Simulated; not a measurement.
# NaC2: a trial structure relaxed

Aim: relax NaC2 from this start, B2Ru type (Pmmn, No. 59), and see where it ends.

Method: DFT PBE, scalar-relativistic, plane waves, PAW.

3 further runs of the same task are left out: 3 set aside as unsound or not needed.

### Step 1. The starting structure

Symmetry: Pmmn, No. 59, orthorhombic system. The conventional cell has a = 3.198 Å, b = 5.184 Å, c = 4.515 Å, α = 90.00°, β = 90.00°, γ = 90.00°. Na (site symmetry mm2) has 8 C at 2.42 to 2.51 Å as nearest neighbours. C (site symmetry m) has 3 C at 1.98 to 2.12 Å and 4 Na at 2.42 to 2.51 Å as nearest neighbours.

Coordinates:

```
CELL_PARAMETERS angstrom
3.19773 0.00000 0.00000
0.00000 5.18445 0.00000
0.00000 0.00000 4.51477
ATOMIC_POSITIONS crystal
Na 0.00000 0.00000 0.84920
Na 0.50000 0.50000 0.15080
C 0.00000 0.80900 0.36100
C 0.00000 0.19100 0.36100
C 0.50000 0.30900 0.63900
C 0.50000 0.69100 0.63900
```

### Step 2. Quick check of gap, pressure and forces

input.yaml reads:

```yaml
crystal:
  lattice:
    - [3.1977301261, 0.0, 0.0]
    - [0.0, 5.1844525081, 0.0]
    - [0.0, 0.0, 4.5147708063]
  atoms:
    - { symbol: Na, position: [0.0, 0.0, 0.8492] }
    - { symbol: Na, position: [0.5, 0.5, 0.1508] }
    - { symbol: C, position: [0.0, 0.809, 0.361] }
    - { symbol: C, position: [0.0, 0.191, 0.361] }
    - { symbol: C, position: [0.5, 0.309, 0.639] }
    - { symbol: C, position: [0.5, 0.691, 0.639] }
basis:
  ecutwfc: 420
kpoints:
  mp_grid: { grid: [6, 4, 4] }
hamiltonian:
  xc: pbe
scf:
  occupations: { method: gaussian, width: 0.1 }
  lower_state_search: "off"
output:
  forces: true
  stress: true
  eigenvalues: true
```

Launch:

```sh
dft run input.yaml --threads 1 --pin off --max-ram 2560MiB --backend cpu --events-out ev --progress --plain --runs-dir out
```

The log of the run, cut to the lines that bear on the results:

```text
[...]
SCF converged after 7 iterations
Free energy (F): -3963.394452 eV
[...]
E sigma→0 (E₀):  -3963.386413 eV
Entropy (-TS):   -0.016080 eV (-2.680 meV/atom)
Fermi energy:    4.280442 eV
[...]
--- Forces (eV/Å), atoms counted from 1 ---
  atom   1  Na     0.00000000     0.00000000     0.78837385
  atom   2  Na     0.00000000     0.00000000    -0.78837385
  atom   3  C      0.00000000     2.25610796     3.56114024
  atom   4  C      0.00000000    -2.25610796     3.56114024
  atom   5  C      0.00000000     2.25610796    -3.56114024
  atom   6  C     -0.00000000    -2.25610796    -3.56114024
[...]
--- Stress (GPa, compression-positive) ---
      -19.124241       0.000000       0.000000
        0.000000     -25.514887       0.000000
        0.000000       0.000000      -5.020828
  P = ⅓ Tr σ = -16.5533 GPa (-165.533 kbar)
--- Band table (eV; the first three rows and the last of 36) ---
  k-point 0: bands = ["-45.7086", "-45.7015", "-17.7112", "-17.6776", "-17.6614", "-17.6182", "-17.6160", "-17.5961", "-8.0902", "-4.8749", "-4.0975", "0.5911", "1.3013", "2.0526", "3.0651", "3.5774", "4.8056", "4.8785", "6.5788", "7.8166", "8.0250", "9.6005", "9.9357"]
[...]
```

Wall time 3.2 s (1 thread of Arm Neoverse V1, shared host); peak memory 0.33 GiB.

The probe gives pressure -16.6 GPa, largest force 4.22 eV/Å, gap on this mesh none (metal). With stress or forces this large, a rough relaxation on a coarse mesh goes ahead of the careful one.

### Step 3. A loose first relaxation

Changes to input.yaml since step 2:

```diff
@@ -25 +25,6 @@
   eigenvalues: true
+relax:
+  adjacent_minimum: "off"
+  f_tol: 0.04
+  max_steps: 70
+  cell: { stress_tol: 0.4 }
```

Launch:

```sh
dft run input.yaml --threads 1 --pin off --max-ram 2560MiB --backend cpu --events-out ev --progress --plain --runs-dir out
```

The log of the run:

```text
Warning: RAYON_NUM_THREADS=1 ignored (pool sized by the plan → 1); use --threads N
Engine: dft, aarch64-unknown-linux-gnu
Pseudopotentials: kind: paw
Pseudopotential: Na, paw, valence charge 9, recommended cutoff 420 eV (normal), Na.paw
Pseudopotential: C, paw, valence charge 4, recommended cutoff 420 eV (normal), C.paw
Functional definition: PBE
  parameter kappa = 0.804
  parameter beta = 0.06672455060314922
  exchange = pbe_x(kappa = kappa, mu = beta*pi^2/3)
  correlation = pbe_c(beta = beta)
Crystal: 6 atoms, lattice volume = 74.848 Å³
Basis set: ecut = 420 eV, 1469 PW (Γ), exchange–correlation on 48×72×64 points (8 copies of the dense FFT grid, shifted against one another)
Bands: 23, of which v1, the nominal top of the filled ones, is band 17 counted from 1 (16 counted from 0)
Symmetry: 8 space group operations
Space group: Pmmn (ITA 59), of the structure as read, at distance tolerance 4.2e-5 Å
k-points: 36 of 96
Non-local potential: Na, projectors of the file, l = 0: 3, l = 1: 2, l = 2: 1
Non-local potential: C, projectors of the file, l = 0: 2, l = 1: 2, l = 2: 1
PAW form: soft (Blöchl's): semilocal exchange-correlation on the pseudo side does not see the compensation charge
PAW one-centre angular grid: Na, 110 points (default); XC on 64 Gauss nodes
PAW one-centre angular grid: C, 110 points (default); XC on 64 Gauss nodes
Initial density: superposition of atomic densities (neutral atoms: chi_scale 0, normalization atom), corrected by the library's trained network
Initial wavefunctions: pseudopotential atomic-orbital guess
Functional: x = pbe(κ = 0.804, μ = 0.2195149727645171), c = pbe(β = 0.06672455060314922)
SCF iter   1: F=—  HF=-3963.402739 eV  |F-HF|=—  |Δ(HF+E_count)|=         —  Δρ=7.21e-3  dr2=2.35e-2  ethr=1.77e-3  ⟨swp⟩=5.3  Hψ=3145  notcnv=0
preconditioner: auto → LDOS  [metal: Δε(μ)=0.053 eV  Ē_g=15.179 eV  σ=0.100 eV  W_gap=0.28  n_scr=14 (ndim 8)  ℏωp=23.5 eV  f_vac=0.013  D(μ)=3.10/eV (n_scr^D=28)  β→1.0]
SCF iter   2: F=—  HF=-3963.394846 eV  |F-HF|=—  |Δ(HF+E_count)|=   7.89e-3  Δρ=2.56e-3  dr2=3.46e-3  ethr=6.90e-5  ⟨swp⟩=2.2  Hψ=1419  notcnv=0  defer=16
SCF iter   3: F=—  HF=-3963.394474 eV  |F-HF|=—  |Δ(HF+E_count)|=   3.72e-4  Δρ=6.18e-4  dr2=2.46e-4  ethr=1.02e-5  ⟨swp⟩=2.3  Hψ=1149  notcnv=0  defer=16
SCF iter   4: F=—  HF=-3963.394522 eV  |F-HF|=—  |Δ(HF+E_count)|=   4.76e-5  Δρ=2.05e-4  dr2=2.23e-5  ethr=7.24e-7  ⟨swp⟩=2.5  Hψ=1183  notcnv=0  defer=16
SCF iter   5: F=—  HF=-3963.394453 eV  |F-HF|=—  |Δ(HF+E_count)|=   6.94e-5  Δρ=4.85e-5  dr2=1.59e-6  ethr=6.57e-8  ⟨swp⟩=2.0  Hψ=1278  notcnv=0  defer=16
SCF iter   6: F=—  HF=-3963.394452 eV  |F-HF|=—  |Δ(HF+E_count)|=   6.25e-8  Δρ=1.62e-5  dr2=1.50e-7  ethr=4.67e-9  ⟨swp⟩=2.0  Hψ=1399  notcnv=0  defer=16
SCF iter   7: F=-3963.394452 eV  HF=-3963.394452 eV  |F-HF|=2.52e-9  |Δ(HF+E_count)|=   2.03e-8  Δρ=5.94e-6  dr2=1.50e-8  ethr=2.94e-10  ⟨swp⟩=7.7  Hψ=3033  notcnv=0
SCF 1 converged in 7 iterations: F = -3963.394452 eV  dr2 = 1.50e-8
relax step   1: F+E_penalty+E_count = -3963.39445249 eV  Δ(F+E_penalty+E_count) = +0.000e0 eV  max|allowed force component| = 3.561e0 eV/Å  Δτ_max = 0.0000 Å  P = -16.553 GPa  Ω = 74.848 Å³  (7 SCF iters, dr2 threshold 1.00e-7 eV, accepted)
[... from here on, the SCF cycles and remarks between the steps are left out ...]
relax step   2: F+E_penalty+E_count = -3967.56663924 eV  Δ(F+E_penalty+E_count) = -4.172e0 eV  max|allowed force component| = 2.992e0 eV/Å  Δτ_max = 0.1976 Å  P = -21.813 GPa  Ω = 70.137 Å³  energy of the carried Pulay correction = +7.165e-3 eV  (6 SCF iters, dr2 threshold 6.00e-7 eV, accepted)
relax step   3: F+E_penalty+E_count = -3970.90774011 eV  Δ(F+E_penalty+E_count) = -3.341e0 eV  max|allowed force component| = 1.232e0 eV/Å  Δτ_max = 0.1734 Å  P = -19.703 GPa  Ω = 64.058 Å³  energy of the carried Pulay correction = +1.713e-2 eV  (8 SCF iters, dr2 threshold 6.00e-7 eV, accepted)
relax step   4: F+E_penalty+E_count = -3972.44052229 eV  Δ(F+E_penalty+E_count) = -1.533e0 eV  max|allowed force component| = 1.137e0 eV/Å  Δτ_max = 0.0625 Å  P = -10.194 GPa  Ω = 58.769 Å³  energy of the carried Pulay correction = +2.655e-2 eV  (7 SCF iters, dr2 threshold 6.00e-7 eV, accepted)
relax step   5: F+E_penalty+E_count = -3973.17061066 eV  Δ(F+E_penalty+E_count) = -7.301e-1 eV  max|allowed force component| = 5.823e-1 eV/Å  Δτ_max = 0.0508 Å  P = +3.053 GPa  Ω = 55.007 Å³  energy of the carried Pulay correction = +3.371e-2 eV  (6 SCF iters, dr2 threshold 6.00e-7 eV, accepted)
relax step   6: F+E_penalty+E_count = -3973.30187807 eV  Δ(F+E_penalty+E_count) = -1.313e-1 eV  max|allowed force component| = 5.602e-1 eV/Å  Δτ_max = 0.0090 Å  P = +3.661 GPa  Ω = 55.851 Å³  energy of the carried Pulay correction = +3.207e-2 eV  (6 SCF iters, dr2 threshold 6.00e-7 eV, accepted)
relax step   7: F+E_penalty+E_count = -3973.48974994 eV  Δ(F+E_penalty+E_count) = -1.879e-1 eV  max|allowed force component| = 4.088e-1 eV/Å  Δτ_max = 0.0389 Å  P = +2.694 GPa  Ω = 58.288 Å³  energy of the carried Pulay correction = +2.744e-2 eV  (6 SCF iters, dr2 threshold 6.00e-7 eV, accepted)
relax step   8: F+E_penalty+E_count = -3973.66270398 eV  Δ(F+E_penalty+E_count) = -1.730e-1 eV  max|allowed force component| = 3.386e-1 eV/Å  Δτ_max = 0.0419 Å  P = +3.545 GPa  Ω = 60.411 Å³  energy of the carried Pulay correction = +2.354e-2 eV  (6 SCF iters, dr2 threshold 6.00e-7 eV, accepted)
relax step   9: F+E_penalty+E_count = -3973.84227275 eV  Δ(F+E_penalty+E_count) = -1.796e-1 eV  max|allowed force component| = 2.575e-1 eV/Å  Δτ_max = 0.0641 Å  P = +1.522 GPa  Ω = 63.050 Å³  energy of the carried Pulay correction = +1.887e-2 eV  (7 SCF iters, dr2 threshold 6.00e-7 eV, accepted)
relax step  10: F+E_penalty+E_count = -3974.00376380 eV  Δ(F+E_penalty+E_count) = -1.615e-1 eV  max|allowed force component| = 3.842e-1 eV/Å  Δτ_max = 0.0624 Å  P = +2.360 GPa  Ω = 64.717 Å³  energy of the carried Pulay correction = +1.601e-2 eV  (7 SCF iters, dr2 threshold 6.00e-7 eV, accepted)
relax step  11: F+E_penalty+E_count = -3974.10227058 eV  Δ(F+E_penalty+E_count) = -9.851e-2 eV  max|allowed force component| = 1.847e-1 eV/Å  Δτ_max = 0.0587 Å  P = +1.683 GPa  Ω = 66.545 Å³  energy of the carried Pulay correction = +1.295e-2 eV  (6 SCF iters, dr2 threshold 6.00e-7 eV, accepted)
relax step  12: F+E_penalty+E_count = -3974.10681164 eV  Δ(F+E_penalty+E_count) = -4.541e-3 eV  max|allowed force component| = 9.322e-2 eV/Å  Δτ_max = 0.0071 Å  P = +0.946 GPa  Ω = 67.001 Å³  energy of the carried Pulay correction = +1.220e-2 eV  (5 SCF iters, dr2 threshold 6.00e-7 eV, accepted)
relax step  13: F+E_penalty+E_count = -3974.10502844 eV  Δ(F+E_penalty+E_count) = +1.783e-3 eV  max|allowed force component| = 1.566e-1 eV/Å  Δτ_max = 0.0128 Å  P = -1.720 GPa  Ω = 68.465 Å³  energy of the carried Pulay correction = +9.822e-3 eV  (6 SCF iters, dr2 threshold 6.00e-7 eV, accepted)
relax step  14: F+E_penalty+E_count = -3974.11137079 eV  Δ(F+E_penalty+E_count) = -6.342e-3 eV  max|allowed force component| = 6.911e-2 eV/Å  Δτ_max = 0.0181 Å  P = +0.642 GPa  Ω = 67.482 Å³  energy of the carried Pulay correction = +1.141e-2 eV  (7 SCF iters, dr2 threshold 6.00e-7 eV, accepted)
relax step  15: F+E_penalty+E_count = -3974.11305657 eV  Δ(F+E_penalty+E_count) = -1.686e-3 eV  max|allowed force component| = 1.154e-2 eV/Å  Δτ_max = 0.0108 Å  P = +0.019 GPa  Ω = 67.645 Å³  energy of the carried Pulay correction = +1.115e-2 eV  (6 SCF iters, dr2 threshold 6.00e-7 eV, accepted)
relax step  16: F+E_penalty+E_count = -3974.60357698 eV  Δ(F+E_penalty+E_count) = -4.905e-1 eV  max|allowed force component| = 6.570e-2 eV/Å  Δτ_max = 0.0000 Å  P = +5.322 GPa  Ω = 67.645 Å³  stress off target by 1.51e1 GPa  SCF on the basis re-selected at this cell (its energy is not comparable with the rows above)  (8 SCF iters)
relax step  17: F+E_penalty+E_count = -3974.82341839 eV  Δ(F+E_penalty+E_count) = -2.198e-1 eV  max|allowed force component| = 6.102e-2 eV/Å  Δτ_max = 0.0240 Å  P = +4.430 GPa  Ω = 69.970 Å³  energy of the carried Pulay correction = -4.750e-3 eV  (6 SCF iters, dr2 threshold 6.00e-7 eV, accepted)
relax step  18: F+E_penalty+E_count = -3974.99907691 eV  Δ(F+E_penalty+E_count) = -1.757e-1 eV  max|allowed force component| = 4.480e-2 eV/Å  Δτ_max = 0.0232 Å  P = +3.588 GPa  Ω = 72.242 Å³  energy of the carried Pulay correction = -9.266e-3 eV  (6 SCF iters, dr2 threshold 6.00e-7 eV, accepted)
relax step  19: F+E_penalty+E_count = -3975.13467816 eV  Δ(F+E_penalty+E_count) = -1.356e-1 eV  max|allowed force component| = 4.680e-2 eV/Å  Δτ_max = 0.0233 Å  P = +2.541 GPa  Ω = 74.564 Å³  energy of the carried Pulay correction = -1.376e-2 eV  (6 SCF iters, dr2 threshold 6.00e-7 eV, accepted)
relax step  20: F+E_penalty+E_count = -3975.22304372 eV  Δ(F+E_penalty+E_count) = -8.837e-2 eV  max|allowed force component| = 2.929e-2 eV/Å  Δτ_max = 0.0150 Å  P = +1.430 GPa  Ω = 76.913 Å³  energy of the carried Pulay correction = -1.819e-2 eV  (6 SCF iters, dr2 threshold 6.00e-7 eV, accepted)
relax step  21: F+E_penalty+E_count = -3975.26266160 eV  Δ(F+E_penalty+E_count) = -3.962e-2 eV  max|allowed force component| = 2.493e-2 eV/Å  Δτ_max = 0.0125 Å  P = +0.330 GPa  Ω = 79.273 Å³  energy of the carried Pulay correction = -2.253e-2 eV  (6 SCF iters, dr2 threshold 6.00e-7 eV, accepted)
relax step  22: F+E_penalty+E_count = -3975.26493689 eV  Δ(F+E_penalty+E_count) = -2.275e-3 eV  max|allowed force component| = 9.308e-3 eV/Å  Δτ_max = 0.0059 Å  P = +0.086 GPa  Ω = 80.038 Å³  energy of the carried Pulay correction = -2.392e-2 eV  (5 SCF iters, dr2 threshold 6.00e-7 eV, accepted)
relax step  23: F+E_penalty+E_count = -3975.39620788 eV  Δ(F+E_penalty+E_count) = -1.313e-1 eV  max|allowed force component| = 1.289e-2 eV/Å  Δτ_max = 0.0000 Å  P = +1.691 GPa  Ω = 80.038 Å³  stress off target by 3.84e0 GPa  SCF on the basis re-selected at this cell (its energy is not comparable with the rows above)  (7 SCF iters)
relax step  24: F+E_penalty+E_count = -3975.43776059 eV  Δ(F+E_penalty+E_count) = -4.155e-2 eV  max|allowed force component| = 8.566e-2 eV/Å  Δτ_max = 0.0064 Å  P = +0.313 GPa  Ω = 82.814 Å³  energy of the carried Pulay correction = -5.315e-3 eV  (6 SCF iters, dr2 threshold 6.00e-7 eV, accepted)
relax step  25: F+E_penalty+E_count = -3975.45429433 eV  Δ(F+E_penalty+E_count) = -1.653e-2 eV  max|allowed force component| = 1.195e-1 eV/Å  Δτ_max = 0.0064 Å  P = +0.583 GPa  Ω = 84.873 Å³  energy of the carried Pulay correction = -1.021e-2 eV  (6 SCF iters, dr2 threshold 6.00e-7 eV, accepted)
relax step  26: F+E_penalty+E_count = -3975.44151109 eV  Δ(F+E_penalty+E_count) = +1.278e-2 eV  max|allowed force component| = 1.677e-1 eV/Å  Δτ_max = 0.0510 Å  P = +0.082 GPa  Ω = 86.102 Å³  energy of the carried Pulay correction = -1.338e-2 eV  (6 SCF iters, dr2 threshold 6.00e-7 eV, rejected (line search))
relax step  27: F+E_penalty+E_count = -3975.45543048 eV  Δ(F+E_penalty+E_count) = -1.136e-3 eV  max|allowed force component| = 6.030e-2 eV/Å  Δτ_max = 0.0052 Å  P = +0.172 GPa  Ω = 85.540 Å³  energy of the carried Pulay correction = -1.188e-2 eV  (8 SCF iters, accepted)
relax step  28: F+E_penalty+E_count = -3975.45453657 eV  Δ(F+E_penalty+E_count) = +8.939e-4 eV  max|allowed force component| = 3.497e-2 eV/Å  Δτ_max = 0.0034 Å  P = +0.040 GPa  Ω = 86.354 Å³  energy of the carried Pulay correction = -1.409e-2 eV  (5 SCF iters, dr2 threshold 4.20e-7 eV, accepted)
relax step  29: F+E_penalty+E_count = -3975.47603030 eV  Δ(F+E_penalty+E_count) = -2.149e-2 eV  max|allowed force component| = 3.528e-2 eV/Å  Δτ_max = 0.0000 Å  P = +0.161 GPa  Ω = 86.354 Å³  stress off target by 5.09e-1 GPa  SCF on the basis re-selected at this cell (its energy is not comparable with the rows above)  (5 SCF iters)
relax step  30: F+E_penalty+E_count = -3975.47718739 eV  Δ(F+E_penalty+E_count) = -1.157e-3 eV  max|allowed force component| = 1.588e-2 eV/Å  Δτ_max = 0.0027 Å  P = -0.024 GPa  Ω = 87.376 Å³  energy of the carried Pulay correction = -1.706e-3 eV  (5 SCF iters, dr2 threshold 6.00e-7 eV, accepted)
relax step  31: F+E_penalty+E_count = -3975.47597067 eV  Δ(F+E_penalty+E_count) = +1.217e-3 eV  max|allowed force component| = 4.102e-2 eV/Å  Δτ_max = 0.0044 Å  P = -0.130 GPa  Ω = 88.712 Å³  energy of the carried Pulay correction = -4.150e-3 eV  (7 SCF iters, accepted)
relax step  32: F+E_penalty+E_count = -3975.47652205 eV  Δ(F+E_penalty+E_count) = -5.514e-4 eV  max|allowed force component| = 8.772e-3 eV/Å  Δτ_max = 0.0016 Å  P = -0.007 GPa  Ω = 88.528 Å³  energy of the carried Pulay correction = -3.815e-3 eV  (5 SCF iters, dr2 threshold 1.05e-7 eV, accepted)
relax step  33: F+E_penalty+E_count = -3975.48087996 eV  Δ(F+E_penalty+E_count) = -4.358e-3 eV  max|allowed force component| = 8.903e-3 eV/Å  Δτ_max = 0.0000 Å  P = +0.011 GPa  Ω = 88.528 Å³  stress off target by 7.68e-2 GPa  SCF on the basis re-selected at this cell (its energy is not comparable with the rows above)  (4 SCF iters)
basis re-selected at this cell: Δ(F+E_penalty+E_count) = -4.358e-3 eV, ΔP = +0.018 GPa vs the last step (what re-selecting the basis moved, of the pressure what is left beyond the Pulay correction that the steps carried, after the strain that the cell walked since its last selection, with what the two solves' SCF thresholds leave and, on support functions, any second-order correction that the steps lacked; it is no measure of the basis error at this ecutwfc). The dense FFT grid was sized anew with the basis: this SCF ran on 18×30×60 points, the steps before it on 18×30×54, so part of this shift can come from that change (see relax.cell in the input reference). This SCF's stress stands 7.68e-2 GPa from its target on what of the cell is left free (relax.cell.stress_tol is 4.00e-1 GPa) and its largest allowed force component is 8.90e-3 eV/Å (relax.f_tol is 4.00e-2 eV/Å): within both
SCF converged after 4 iterations
Free energy (F): -3975.480880 eV
Harris-Foulkes:  -3975.480880 eV  (|F-HF|=1.11e-9)
Internal energy: -3975.470640 eV  (E = F + TS)
E sigma→0 (E₀):  -3975.475760 eV
Entropy (-TS):   -0.010240 eV (-1.707 meV/atom)
Fermi energy:    5.569504 eV
--- Per-component energies (eV) ---
  E_band       = -499.173893
  E_kinetic    = 603.560352
  E_local      = -3545.577826  (includes V_loc(G=0)·N_el)
  E_nonlocal   = 338.522341
  E_hartree    = 1274.121554
  E_xc         = -269.553672
  E_vxc        = -337.497519  (∫ρ·V_xc dr)
  E_paw        = -923.299465  (= ΣΔE_a)
  E_vpaw       = -106.427173  (= ΣTr[D̂ρ^β])
  E_aug_tail   = -0.000019  (compensation charges beyond the density's cutoff)
  E_ewald      = -1453.243904
  E_smearing   = -0.010240  (= −TS)
  E_closure    = 0.000000  (closes the sum)
  Σ components = -3975.480880   (vs F -3975.480880, Δ=0.00e0)
--- Forces (eV/Å), atoms counted from 1 ---
  atom   1  Na     0.00000000     0.00000000    -0.00091635
  atom   2  Na     0.00000000     0.00000000     0.00091635
  atom   3  C     -0.00000000     0.00890292     0.00784213
  atom   4  C     -0.00000000    -0.00890292     0.00784213
  atom   5  C     -0.00000000     0.00890292    -0.00784213
  atom   6  C     -0.00000000    -0.00890292    -0.00784213
  max |Σ_I F_I| component: 8.33e-17 eV/Å
--- Stress (GPa, compression-positive) ---
       -0.049762       0.000000       0.000000
        0.000000       0.006428       0.000000
        0.000000       0.000000       0.076802
  P = ⅓ Tr σ = 0.0112 GPa (0.112 kbar)
--- Band table (eV; the first three rows and the last of 36) ---
  k-point 0: bands = ["-48.2033", "-48.2008", "-20.0888", "-20.0828", "-20.0640", "-20.0588", "-19.9379", "-19.9350", "-14.7515", "-9.4309", "-8.6433", "-3.3372", "-2.0538", "1.3152", "1.4743", "2.0948", "2.4615", "5.4650", "6.1801", "7.9313", "9.9613", "10.5776", "10.8018"]
  k-point 1: bands = ["-48.2033", "-48.2008", "-20.0882", "-20.0828", "-20.0640", "-20.0594", "-19.9379", "-19.9350", "-14.7514", "-9.4309", "-8.6433", "-3.3433", "-2.0538", "1.3156", "1.4743", "2.0941", "2.6108", "5.2965", "5.6484", "8.9177", "10.0563", "10.5953", "10.8776"]
  k-point 2: bands = ["-48.2033", "-48.2008", "-20.0876", "-20.0828", "-20.0640", "-20.0601", "-19.9379", "-19.9350", "-14.7514", "-9.4309", "-8.6433", "-3.3493", "-2.0540", "1.3156", "1.4744", "2.0937", "2.7982", "4.8707", "5.5506", "9.9749", "10.1712", "10.6109", "10.8916"]
  k-point 35: bands = ["-48.1327", "-48.1327", "-20.4751", "-20.4751", "-20.0030", "-20.0030", "-19.9977", "-19.9977", "-9.8583", "-9.8583", "-8.4798", "-8.4798", "-1.7332", "-1.7332", "1.6852", "1.6852", "5.6077", "5.6077", "9.8709", "9.8709", "10.3801", "10.3801", "11.4726"]
--- Relaxed structure (29 steps of the walk, 28 accepted, 4 SCFs on fresh bases) ---
  F+E_penalty+E_count = -3975.48087996 eV   max|allowed force component| = 8.903e-3 eV/Å   (the final SCF, on the basis selected at the relaxed cell)
  cell:  # Å, volume = 88.5279 Å³
    - [2.541792233561366, 0.0, 0.0]
    - [0.0, 4.290546369127185, 0.0]
    - [0.0, 0.0, 8.11759610839798]
  atoms:
    - { symbol: Na, position: [8.163721613024258e-35, 1.5357667355908288e-19, 0.8445877468119733] }
    - { symbol: Na, position: [0.49999999999999994, 0.49999999999999994, 0.1554122531880271] }
    - { symbol: C, position: [-1.3057249265788078e-34, 0.8343969629708927, 0.5011241373733057] }
    - { symbol: C, position: [-3.740725465333882e-35, 0.16560303702910706, 0.5011241373733057] }
    - { symbol: C, position: [0.49999999999999994, 0.3343969629708929, 0.4988758626266942] }
    - { symbol: C, position: [0.49999999999999994, 0.6656030370291071, 0.4988758626266942] }
```

It took 2.2 min on 1 thread of Arm Neoverse V1, shared host; peak memory 0.36 GiB.

Step by step:

```csv
step,E - E(step 1) (eV/cell),largest force component (eV/Å),pressure (GPa),volume (Å³)
1,0.0000,3.5611,-16.55,74.85
2,-4.1722,2.9919,-21.81,70.14
3,-7.5133,1.2322,-19.70,64.06
4,-9.0461,1.1370,-10.19,58.77
5,-9.7762,0.5823,3.05,55.01
6,-9.9074,0.5602,3.66,55.85
7,-10.0953,0.4088,2.69,58.29
8,-10.2683,0.3386,3.55,60.41
9,-10.4478,0.2575,1.52,63.05
10,-10.6093,0.3842,2.36,64.72
11,-10.7078,0.1847,1.68,66.54
12,-10.7124,0.0932,0.95,67.00
13,-10.7106,0.1566,-1.72,68.47
14,-10.7169,0.0691,0.64,67.48
15,-10.7186,0.0115,0.02,67.65
16,-11.2091,0.0657,5.32,67.65
17,-11.4290,0.0610,4.43,69.97
18,-11.6046,0.0448,3.59,72.24
19,-11.7402,0.0468,2.54,74.56
20,-11.8286,0.0293,1.43,76.91
21,-11.8682,0.0249,0.33,79.27
22,-11.8705,0.0093,0.09,80.04
23,-12.0018,0.0129,1.69,80.04
24,-12.0433,0.0857,0.31,82.81
25,-12.0598,0.1196,0.58,84.87
26,-12.0471,0.1677,0.08,86.10
27,-12.0610,0.0603,0.17,85.54
28,-12.0601,0.0350,0.04,86.35
29,-12.0816,0.0353,0.16,86.35
30,-12.0827,0.0159,-0.02,87.38
31,-12.0815,0.0410,-0.13,88.71
32,-12.0821,0.0088,-0.01,88.53
33,-12.0864,0.0089,0.01,88.53
```

Step 1 is the start. Steps 16, 23, 29, 33 each repeat the geometry before them on a plane-wave basis chosen anew, so the energy can jump there without any move. Step 26 was tried and not accepted. The walk judges its steps with a correction for the finite basis (Pulay term) that this column leaves out, so accepted steps can climb here and lower ones be refused.

|  | before | after | change |
| --- | --- | --- | --- |
| a (Å) | 3.198 | 2.542 | -20.5 % |
| b (Å) | 5.184 | 4.291 | -17.2 % |
| c (Å) | 4.515 | 8.118 | +79.8 % |
| volume (Å³/atom) | 12.47 | 14.75 | +18.3 % |
| shortest distance (Å) | 1.980 | 1.421 | -28.2 % |
| space group (0.01 Å) | Pmmn | Pmmn | same |

The run keeps the 8 symmetry operations of the start, so it could not have lowered the symmetry.

[end of part 1 of 2]
